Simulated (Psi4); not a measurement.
# InH3Cl− ([InClH3]-) at SVWN5/def2-SVPD (core potential)

Aim: the energy change on altering one bond length of InH3Cl− ([InClH3]-) at SVWN5/def2-SVPD (core potential), from 2 runs. 

Program for the calculation: Psi4 1.11.

15 further runs of the same task are left out: 12 that didn't finish, 3 set aside as unsound or not needed.

## Step 1: The structure to begin with

InH3Cl−: 5 atoms, total charge -1, spin state singlet. As SMILES, `[H][In-]([H])([H])[Cl]`. The shape comes from GFN2-xTB, which is rough for such elements, and wasn't checked as a minimum.

Bond lengths: In1–Cl2 2.339 Å, In1–H3 1.697 Å, In1–H4 1.696 Å, In1–H5 1.697 Å. Angles: Cl2–In1–H3 106.6°, Cl2–In1–H4 106.7°, Cl2–In1–H5 106.7°, H3–In1–H4 111.9°, H3–In1–H5 112.2°, H4–In1–H5 112.2°.

## Step 2: A single-point energy at SVWN5/def2-SVPD (core potential)

File job.in:

```
memory 1600 MB

molecule {
  -1 1
  In
  Cl 1 2.339482
  H 1 1.696865 2 106.60595
  H 1 1.695885 3 111.90013 2 116.3316
  H 1 1.696521 4 112.20044 3 -127.19058
  symmetry c1
}

set basis def2-SVPD
set reference rks
set puream true
set e_convergence 1e-09
set d_convergence 1e-08
set scf_type pk
set dft_radial_points 99
set dft_spherical_points 590

energy_value, wavefunction = energy('scf', dft_functional={"name": "SVWN5", "x_functionals": {"LDA_X": {}}, "c_functionals": {"LDA_C_VWN": {}}}, return_wfn=True)
print_variables()
```

The run is started by

```bash
$ psi4 -n 1 job.in job.out
```

job.out:

```text
[...]
    !!!  WARNING: ECP capability is in beta. Please check occupations closely.  !!!
[...]
  Running in c1 symmetry.
[...]
  Nuclear repulsion =  109.245152469583431
[...]
  Multiplicity = 1
[...]
  Nalpha       = 21
  Nbeta        = 21
[...]
    Number of basis functions: 83
[...]
   @RKS iter   1:  -649.91013211557765   -5.58066e-01   7.88876e-03 ADIIS/DIIS
[...]
   @RKS iter  11:  -650.23818087026325   -1.25056e-12   4.17844e-09 DIIS
[...]
    Orbital Energies [Eh]
    ---------------------
    Doubly Occupied:
       1A   -100.067206     2A     -8.927733     3A     -6.790391
       4A     -6.785353     5A     -6.785352     6A     -4.263289
       7A     -2.709193     8A     -2.704962     9A     -2.704956
      10A     -0.543208    11A     -0.488679    12A     -0.488632
      13A     -0.480488    14A     -0.480469    15A     -0.472729
      16A     -0.221740    17A     -0.107994    18A     -0.101068
      19A     -0.100971    20A     -0.053850    21A     -0.053556
[...]
  @RKS Final Energy:  -650.23818087026325
   => Energetics <=
    Nuclear Repulsion Energy =            109.2451524695834308
    One-Electron Energy =               -1198.0782176422180783
    Two-Electron Energy =                 482.9668720475863211
    DFT Exchange-Correlation Energy =     -44.3719877452148879
    Empirical Dispersion Energy =           0.0000000000000000
    VV10 Nonlocal Energy =                  0.0000000000000000
    Total Energy =                       -650.2381808702632497
[...]
 Multipole Moments:
 ------------------------------------------------------------------------------------
     Multipole            Electronic (a.u.)      Nuclear  (a.u.)        Total (a.u.)
 ------------------------------------------------------------------------------------
 L = 1.  Multiply by 2.5417464519 to convert [e a0] to [Debye]
 Dipole X            :          0.0088610           -0.0065474            0.0023136
 Dipole Y            :         -0.0103081            0.0071165           -0.0031916
 Dipole Z            :        -32.1420368           31.6860425           -0.4559943
 Magnitude           :                                                    0.4560114
[...]
```

It took 5.7 s on 1 thread of Intel Xeon 6975P-C (Granite Rapids), shared host; peak memory 0.47 GiB.

## Step 3: The distorted shape at the same level

File clh3in.inp:

```
memory 1600 MB

molecule molecule1 {
  -1 1
  In    -0.245596    -0.001294    -0.101414
  Cl    -0.230646    -0.022264     2.237926
  H      1.620790     0.013380    -0.670930
  H     -1.061536     1.409076    -0.571654
  H     -1.056796    -1.406554    -0.596774
  symmetry c1
  no_reorient
  no_com
}

set basis def2-SVPD
set reference rks
set puream true
set e_convergence 1e-09
set d_convergence 1e-08
set scf_type pk
set dft_radial_points 99
set dft_spherical_points 590

energy_value, wavefunction = energy("scf", dft_functional={"name": "SVWN5", "x_functionals": {"LDA_X": {}}, "c_functionals": {"LDA_C_VWN": {}}}, return_wfn=True)
print_variables()
```

The run is started by

```bash
$ psi4 -n 1 clh3in.inp clh3in.out
```

clh3in.out:

```text
[...]
    !!!  WARNING: ECP capability is in beta. Please check occupations closely.  !!!
[...]
  Running in c1 symmetry.
[...]
  Nuclear repulsion =  108.212854802466197
[...]
  Multiplicity = 1
[...]
  Nalpha       = 21
  Nbeta        = 21
[...]
    Number of basis functions: 83
[...]
   @RKS iter   1:  -649.90296967094707   -5.85621e-01   7.92256e-03 DIIS/ADIIS
[...]
   @RKS iter  11:  -650.23461848846864   -1.97815e-11   5.47209e-09 DIIS
[...]
    Orbital Energies [Eh]
    ---------------------
    Doubly Occupied:
       1A   -100.071755     2A     -8.932249     3A     -6.794954
       4A     -6.789897     5A     -6.789806     6A     -4.268633
       7A     -2.714446     8A     -2.710347     9A     -2.710128
      10A     -0.547731    11A     -0.494103    12A     -0.489680
      13A     -0.485307    14A     -0.485291    15A     -0.476422
      16A     -0.219217    17A     -0.111208    18A     -0.105209
      19A     -0.101298    20A     -0.058608    21A     -0.050979
[...]
  @RKS Final Energy:  -650.23461848846864
   => Energetics <=
    Nuclear Repulsion Energy =            108.2128548024661967
    One-Electron Energy =               -1195.8806660223017388
    Two-Electron Energy =                 481.7686435899719868
    DFT Exchange-Correlation Energy =     -44.3354508586051494
    Empirical Dispersion Energy =           0.0000000000000000
    VV10 Nonlocal Energy =                  0.0000000000000000
    Total Energy =                       -650.2346184884686409
[...]
 Multipole Moments:
 ------------------------------------------------------------------------------------
     Multipole            Electronic (a.u.)      Nuclear  (a.u.)        Total (a.u.)
 ------------------------------------------------------------------------------------
 L = 1.  Multiply by 2.5417464519 to convert [e a0] to [Debye]
 Dipole X            :         18.2358025          -18.0960930            0.1397095
 Dipole Y            :          0.7472481           -0.7365397            0.0107085
 Dipole Z            :        -65.5342234           64.3937216           -1.1405018
 Magnitude           :                                                    1.1490769
[...]
```

It took 5.7 s on 1 thread of Intel Xeon 6975P-C (Granite Rapids), shared host; peak memory 0.47 GiB.

## Step 4: Summary of results

Level: SVWN5/def2-SVPD (core potential).

| quantity | value |
| --- | --- |
| first shape: total energy | -650.23818 Eh |
| first shape: HOMO energy | -1.46 eV |
| first shape: LUMO energy | 3.33 eV |
| first shape: HOMO–LUMO gap (to an unbound level, set by the basis) | 4.78 eV |
| distorted shape: total energy | -650.23462 Eh |
| distorted shape: HOMO energy | -1.39 eV |
| distorted shape: LUMO energy | 3.27 eV |
| distorted shape: HOMO–LUMO gap (to an unbound level, set by the basis) | 4.65 eV |
| energy change with the In1–H3 bond stretched from 1.697 to 1.951 Å | 0.097 eV |

**Reading.** With the In1–H3 bond stretched from 1.697 to 1.951 Å the energy rises by 0.10 eV (2.2 kcal/mol). The first shape isn't relaxed at this level, so the change isn't measured from a minimum.
